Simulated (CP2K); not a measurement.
**C2H5AlN2 (SMILES C#[C][Al]([NH2])[NH2]) at BLYP-D3(BJ)/DZVP-MOLOPT-SR-GTH (core potential)**

Aim: the energy change on altering one bond length of C2H5AlN2 at BLYP-D3(BJ)/DZVP-MOLOPT-SR-GTH (core potential), from 2 runs. 

The calculation is run with CP2K 2026.2.

1 further run of the same task is left out (set aside as unsound or not needed).

### Step 1. The structure to begin with

C2H5AlN2: 10 atoms, total charge 0, spin state singlet. SMILES: `C#[C][Al]([NH2])[NH2]`. The shape is that of a PBE0-D4/def2-TZVP optimisation.

Bond lengths: C1–C2 1.210 Å, C2–Al3 1.908 Å, Al3–N4 1.763 Å, Al3–N5 1.763 Å, C1–H6 1.067 Å, N4–H7 1.006 Å, N4–H8 1.006 Å, N5–H9 1.006 Å, N5–H10 1.006 Å. Some angles: C1–C2–Al3 180.0°, C2–Al3–N4 118.9°, C2–Al3–N5 118.9°, N4–Al3–N5 122.2°, C2–C1–H6 180.0°, Al3–N4–H7 126.4°, Al3–N4–H8 123.3°, Al3–N5–H9 123.3°, Al3–N5–H10 126.4°, H7–N4–H8 110.4°.

### Step 2. The energy at BLYP-D3(BJ)/DZVP-MOLOPT-SR-GTH (core potential)

The input, qs.inp:

```
&FORCE_EVAL
    METHOD Quickstep
    &DFT
        BASIS_SET_FILE_NAME BASIS_MOLOPT
        POTENTIAL_FILE_NAME GTH_POTENTIALS
        &QS
            METHOD GPW
            EPS_DEFAULT 1.0E-10
        &END QS
        &MGRID
            CUTOFF 400
            REL_CUTOFF 50
            NGRIDS 4
        &END MGRID
        &POISSON
            PERIODIC NONE
            POISSON_SOLVER MULTIPOLE
        &END POISSON
        &SCF
            SCF_GUESS ATOMIC
            EPS_SCF 1.0E-06
            MAX_SCF 80
            ADDED_MOS 3
            &DIAGONALIZATION
                ALGORITHM STANDARD
            &END DIAGONALIZATION
            &MIXING
                METHOD BROYDEN_MIXING
                ALPHA 0.3
                NBUFFER 8
            &END MIXING
        &END SCF
        &XC
            &XC_FUNCTIONAL BLYP
            &END XC_FUNCTIONAL
            &VDW_POTENTIAL
                POTENTIAL_TYPE PAIR_POTENTIAL
                &PAIR_POTENTIAL
                    TYPE DFTD3(BJ)
                    PARAMETER_FILE_NAME dftd3.dat
                    REFERENCE_FUNCTIONAL BLYP
                    R_CUTOFF 15
                &END PAIR_POTENTIAL
            &END VDW_POTENTIAL
        &END XC
        &PRINT
            &MOMENTS
                PERIODIC F
                REFERENCE COM
                MAX_MOMENT 1
            &END MOMENTS
            &MO ON
                ENERGIES T
                OCCUPATION_NUMBERS T
                NDIGITS 6
                &EACH
                    QS_SCF 0
                &END EACH
                ADD_LAST NUMERIC
            &END MO
            &HIRSHFELD OFF
            &END HIRSHFELD
        &END PRINT
    &END DFT
    &SUBSYS
        &CELL
            ABC 12.9 11.3 9
            PERIODIC NONE
        &END CELL
        &COORD
            SCALED T
            C    0.34128682   0.63496903   0.57379444
            C    0.42052713   0.58828761   0.53207222
            Al   0.54545736   0.51469469   0.46629444
            N    0.54405426   0.36220796   0.42487222
            N    0.65837984   0.60150000   0.44899444
            H    0.27144186   0.67611062   0.61056111
            H    0.60450388   0.31356195   0.38943889
            H    0.48030233   0.31140265   0.43412778
            H    0.66051938   0.68859735   0.47217222
            H    0.72855814   0.57322566   0.41561667
        &END COORD
        &KIND C
            BASIS_SET DZVP-MOLOPT-SR-GTH-q4
            POTENTIAL GTH-BLYP-q4
        &END KIND
        &KIND Al
            BASIS_SET DZVP-MOLOPT-SR-GTH-q3
            POTENTIAL GTH-BLYP-q3
        &END KIND
        &KIND N
            BASIS_SET DZVP-MOLOPT-SR-GTH-q5
            POTENTIAL GTH-BLYP-q5
        &END KIND
        &KIND H
            BASIS_SET DZVP-MOLOPT-SR-GTH-q1
            POTENTIAL GTH-BLYP-q1
        &END KIND
    &END SUBSYS
&END FORCE_EVAL
&GLOBAL
    PROJECT_NAME qs
    RUN_TYPE ENERGY
    PRINT_LEVEL MEDIUM
&END GLOBAL
```

Run with:

```console
$ OMP_NUM_THREADS=1 cp2k.psmp qs.inp > qs.out
```

What it wrote:

```text
CP2K| version string:                                       CP2K version 2026.2
[...]
 GLOBAL| Method name                                                        CP2K
[...]
 GLOBAL| Run type                                                         ENERGY
[...]
 DFT| Spin restricted Kohn-Sham (RKS) calculation                            RKS
 DFT| Multiplicity                                                             1
[...]
 DFT| Charge                                                                   0
[...]
 FUNCTIONAL| BECKE88:
 FUNCTIONAL| LYP:
[...]
 QS| Method:                                                                 GPW
[...]
 QS| Density cutoff [a.u.]:                                                200.0
[...]
 QS| Relative density cutoff [a.u.]:                                        25.0
[...]
                             - Atoms:                                         10
[...]
                             - Spherical basis functions:                     90
[...]
 Number of electrons:                                                         26
[...]
     1 NoMix/Diag. 0.30E+00    3.0     1.27913081       -35.2041742411 -3.52E+01
[...]
    22 Broy./Diag. 0.30E+00    4.9     0.00000086       -36.2126944237 -9.12E-06
  *** SCF run converged in    22 steps ***
[...]
  Overlap energy of the core charge distribution:               0.00001310336771
  Self energy of the core charge distribution:                -89.25905251842349
  Core Hamiltonian energy:                                     26.85777709355781
  Hartree energy:                                              37.23334002069184
  Exchange-correlation energy:                                -11.03050264694160
  Dispersion energy:                                           -0.01426947592035
  Total energy:                                               -36.21269442366808
[...]
                     Mulliken Population Analysis
 #  Atom  Element  Kind  Atomic population                           Net charge
       1     C        1          3.958644                              0.041356
       2     C        1          4.092074                             -0.092074
       3     Al       2          2.521935                              0.478065
       4     N        3          5.404092                             -0.404092
       5     N        3          5.400943                             -0.400943
       6     H        4          0.983123                              0.016877
       7     H        4          0.911324                              0.088676
       8     H        4          0.908013                              0.091987
       9     H        4          0.908522                              0.091478
      10     H        4          0.911331                              0.088669
 # Total charge                             26.000000                 -0.000000
[...]
  Dipole moment [Debye]
    X=  0.5578057E+00 Y= -0.2941813E+00 Z= -0.2102712E+00  Total=      0.6647584
 ENERGY| Total FORCE_EVAL ( QS ) energy [hartree]            -36.212694423668083
[...]
```

Run time: 96 s. Hardware: 1 thread of Intel Xeon Platinum 8259CL at 2.50GHz (Skylake/Cascade Lake), shared host; peak memory 1.9 GiB.

### Step 3. The distorted shape at the same level

The input, gas.inp:

```
&GLOBAL
 PROJECT gas
 RUN_TYPE ENERGY
 PRINT_LEVEL MEDIUM
&END GLOBAL

&FORCE_EVAL
 METHOD QUICKSTEP
 &DFT
  BASIS_SET_FILE_NAME BASIS_MOLOPT
  POTENTIAL_FILE_NAME GTH_POTENTIALS
  CHARGE 0
  MULTIPLICITY 1
  &QS
   METHOD GPW
   EPS_DEFAULT 1.0E-10
  &END QS
  &MGRID
   CUTOFF 400
   REL_CUTOFF 50
   NGRIDS 4
  &END MGRID
  # no periodic images
  &POISSON
   PERIODIC NONE
   POISSON_SOLVER MULTIPOLE
  &END POISSON
  &SCF
   SCF_GUESS ATOMIC
   EPS_SCF 1.0E-06
   MAX_SCF 30
   &OT ON
    MINIMIZER DIIS
    PRECONDITIONER FULL_ALL
   &END OT
   &OUTER_SCF
    EPS_SCF 1.0E-06
    MAX_SCF 8
   &END OUTER_SCF
  &END SCF
  &XC
   &XC_FUNCTIONAL BLYP
   &END XC_FUNCTIONAL
   &VDW_POTENTIAL
    POTENTIAL_TYPE PAIR_POTENTIAL
    &PAIR_POTENTIAL
     TYPE DFTD3(BJ)
     PARAMETER_FILE_NAME dftd3.dat
     REFERENCE_FUNCTIONAL BLYP
     R_CUTOFF 15
    &END PAIR_POTENTIAL
   &END VDW_POTENTIAL
  &END XC
  &PRINT
   &MOMENTS
    PERIODIC F
    REFERENCE COM
    MAX_MOMENT 1
   &END MOMENTS
   &MO_CUBES
    NLUMO 5
    NHOMO -1
    WRITE_CUBE F
   &END MO_CUBES
   &HIRSHFELD OFF
   &END HIRSHFELD
  &END PRINT
 &END DFT
 &SUBSYS
  &CELL
   ABC [angstrom] 12.9 11.9 9.4
   PERIODIC NONE
  &END CELL
  &COORD
   C     -3.303851     1.880734     1.255976
   C     -2.281651     1.353234     0.880476
   Al    -0.670051     0.521634     0.288476
   N     -0.688151    -1.201466    -0.084324
   N      0.786649     1.502534     0.132776
   H     -4.204851     2.345634     1.586876
   H      1.027400    -2.410800    -0.785900
   H     -1.510551    -1.775566    -0.001024
   H      0.814249     2.486734     0.341376
   H      1.691949     1.183034    -0.167624
  &END COORD
  &TOPOLOGY
   &CENTER_COORDINATES
   &END CENTER_COORDINATES
  &END TOPOLOGY
  &KIND C
   BASIS_SET DZVP-MOLOPT-SR-GTH-q4
   POTENTIAL GTH-BLYP-q4
  &END KIND
  &KIND Al
   BASIS_SET DZVP-MOLOPT-SR-GTH-q3
   POTENTIAL GTH-BLYP-q3
  &END KIND
  &KIND N
   BASIS_SET DZVP-MOLOPT-SR-GTH-q5
   POTENTIAL GTH-BLYP-q5
  &END KIND
  &KIND H
   BASIS_SET DZVP-MOLOPT-SR-GTH-q1
   POTENTIAL GTH-BLYP-q1
  &END KIND
 &END SUBSYS
&END FORCE_EVAL
```

Run with:

```console
$ OMP_NUM_THREADS=1 cp2k.psmp gas.inp > gas.out
```

What it wrote, shortened:

```text
CP2K| version string:                                       CP2K version 2026.2
[...]
 GLOBAL| Method name                                                        CP2K
[...]
 GLOBAL| Run type                                                         ENERGY
[...]
 DFT| Spin restricted Kohn-Sham (RKS) calculation                            RKS
 DFT| Multiplicity                                                             1
[...]
 DFT| Charge                                                                   0
[...]
 FUNCTIONAL| BECKE88:
 FUNCTIONAL| LYP:
[...]
 QS| Method:                                                                 GPW
[...]
 QS| Density cutoff [a.u.]:                                                200.0
[...]
 QS| Relative density cutoff [a.u.]:                                        25.0
[...]
                             - Atoms:                                         10
[...]
                             - Spherical basis functions:                     90
[...]
 Number of electrons:                                                         26
[...]
     1 OT DIIS     0.15E+00    3.7     0.15489060       -33.9610861743 -3.40E+01
[...]
     6 OT DIIS     0.15E+00    2.9     0.00000051       -36.0154365687 -7.49E-10
  *** SCF run converged in     6 steps ***
[...]
  Overlap energy of the core charge distribution:               0.00001299603587
  Self energy of the core charge distribution:                -89.25905251842349
  Core Hamiltonian energy:                                     26.49160888026905
  Hartree energy:                                              37.61830854056470
  Exchange-correlation energy:                                -10.85169106145413
  Dispersion energy:                                           -0.01462340570952
  Total energy:                                               -36.01543656871752
[...]
                     Mulliken Population Analysis
 #  Atom  Element  Kind  Atomic population                           Net charge
       1     C        1          3.954839                              0.045161
       2     C        1          4.085689                             -0.085689
       3     Al       2          2.508460                              0.491540
[...]
 HOMO - LUMO gap [eV] :    0.852255
 ENERGY| Total FORCE_EVAL ( QS ) energy [hartree]            -36.015436568717519
[...]
```

Run time: 2.1 min. Hardware: 1 thread of Intel Xeon Platinum 8259CL at 2.50GHz (Skylake/Cascade Lake), shared host; peak memory 1.2 GiB.

### Step 4. Summary of results

Level: BLYP-D3(BJ)/DZVP-MOLOPT-SR-GTH (core potential).

```
                                                         quantity          value
                                        first shape: total energy   -36.21269 Eh
                                       first shape: dipole moment         0.66 D
                                         first shape: HOMO energy       -5.44 eV
                                         first shape: LUMO energy       -0.65 eV
                                       first shape: HOMO–LUMO gap        4.80 eV
                                   first shape: dispersion energy  -37.46 kJ/mol
                                    distorted shape: total energy   -36.01544 Eh
                                   distorted shape: dipole moment         1.19 D
                                     distorted shape: HOMO energy       -5.14 eV
                                     distorted shape: LUMO energy       -4.29 eV
                                   distorted shape: HOMO–LUMO gap        0.85 eV
                               distorted shape: dispersion energy  -38.39 kJ/mol
energy change with the N4–H7 bond stretched from 1.006 to 2.213 Å       5.368 eV
```

What this shows: With the N4–H7 bond stretched from 1.006 to 2.213 Å the energy rises by 5.37 eV (124 kcal/mol). The first shape isn't relaxed at this level, so the change isn't measured from a minimum. A restricted reference can't describe the breaking bond well at this length.
